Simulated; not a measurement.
# CH4O (methanol): CCSDT/STO-3G

Aim: the electronic atomisation energy of CH4O (methanol) at CCSDT/STO-3G, from 4 runs. 

Program for the calculation: unnamed code.

**1. The molecule**

The species is CH4O (6 atoms), typed as a singlet with charge 0. As SMILES, `CO`. The shape is that of a PBE0-D4/def2-TZVP optimisation.

Bond lengths: C1–O2 1.409 Å, C1–H3 1.090 Å, C1–H4 1.097 Å, C1–H5 1.097 Å, O2–H6 0.959 Å. Angles: C1–O2–H6 108.5°, O2–C1–H3 107.0°, O2–C1–H4 112.4°, O2–C1–H5 112.4°, H3–C1–H4 108.1°, H3–C1–H5 108.1°, H4–C1–H5 108.6°.

**2. The energy at CCSDT/STO-3G**

Contents of in.yaml:

```yaml
crystal:
  periodic: [false, false, false]
  atoms:
    - {symbol: C, position_ang: [-0.088400, -0.207400, -0.275700]}
    - {symbol: O, position_ang: [-0.165000, 0.316500, 1.030100]}
    - {symbol: H, position_ang: [-0.864700, -0.968400, -0.360900]}
    - {symbol: H, position_ang: [0.878800, -0.683600, -0.479200]}
    - {symbol: H, position_ang: [-0.272700, 0.554400, -1.043400]}
    - {symbol: H, position_ang: [0.512100, 0.988500, 1.129100]}
basis:
  gaussian:
    orbitals: STO-3G
total_charge: 0
correlation:
  method: ccsdt
  frozen_orbitals: {C: 1, H: 0, O: 1}
accuracy: high
scf:
  omitted_lower_state_checks: [cluster_reference, increment]
```

Started as:

```console
$ dft run in.yaml --threads 1 --pin off --max-ram 2610MiB --events-out events.jsonl --progress --plain --runs-dir runs
```

Standard output:

```text
Warning: RAYON_NUM_THREADS=1 ignored (pool sized by the plan → 1); use --threads N
[... 11 lines left out ...]
2 core orbitals not correlated: weight in the atoms' cores, before any rotation towards them, 1.000 or more for the frozen orbitals, at most 0.000 for the correlated occupied ones
[... 20 lines left out ...]
Total energy: -3092.98160451 eV, -113.6649774675 hartree
Checks for a lower state left out: cluster_reference, increment
```

Run time: 0.27 s. Hardware: 1 thread of Arm Neoverse V1, shared host.

**3. The C atom at the same level**

Contents of job.yaml:

```yaml
crystal:
  periodic: [false, false, false]
  atoms:
    - {symbol: C, position_ang: [0.000000, 0.000000, 0.000000]}
basis:
  gaussian:
    orbitals: STO-3G
magnetization:
  spin_polarized: true
  initial_magnetization: 2
correlation:
  method: ccsdt
  frozen_orbitals: {C: 1}
accuracy: high
scf:
  omitted_lower_state_checks: [cluster_reference, increment]
```

Run the same way, it converges to -37.21862 Eh (log not shown).

**4. The H atom: the energy at UHF/STO-3G**

Contents of in.yaml:

```yaml
basis:
  gaussian: {orbitals: STO-3G}
crystal:
  periodic: [false, false, false]
  atoms:
    - symbol: H
      position_ang: [0.000000, 0.000000, 0.000000]
magnetization: {spin_polarized: true, initial_magnetization: 1}
hamiltonian: {xc: hf}
accuracy: high
```

Run the same way, it converges to -0.46658 Eh (log not shown).

**5. The O atom at the same level**

Contents of run.yaml:

```yaml
basis:
  gaussian:
    orbitals: STO-3G
crystal:
  periodic: [false, false, false]
  atoms:
    - {symbol: O, position_ang: [0.000000, 0.000000, 0.000000]}
magnetization:
  spin_polarized: true
  initial_magnetization: 2
correlation:
  method: ccsdt
  frozen_orbitals: {O: 1}
accuracy: high
scf:
  omitted_lower_state_checks: [cluster_reference, increment]
```

Run the same way, it converges to -73.80415 Eh (log not shown).

**6. Results**

Level: CCSDT/STO-3G, 2 core orbitals frozen.

| quantity | value |
| --- | --- |
| molecule: total energy | -113.66498 Eh |
| molecule: correlation energy (2 core orbitals frozen) | -118.2 mEh |
| molecule: T1 diagnostic | 0.005 |
| C atom: total energy | -37.21862 Eh |
| C atom: correlation energy (1 core orbital frozen) | -20.2 mEh |
| C atom: ⟨S²⟩ | 2.000 |
| C atom: T1 diagnostic | 0.000 |
| H atom: total energy | -0.46658 Eh |
| H atom: ⟨S²⟩ | 0.750 |
| O atom: total energy | -73.80415 Eh |
| O atom: correlation energy (1 core orbital frozen) | 0.0 mEh |
| O atom: ⟨S²⟩ | 2.000 |
| O atom: T1 diagnostic | 0.000 |
| electronic atomisation energy | 21.113 eV |

In words: Taking the molecule apart into free atoms costs 21.11 eV (2037 kJ/mol), before zero-point energy and without spin-orbit coupling.
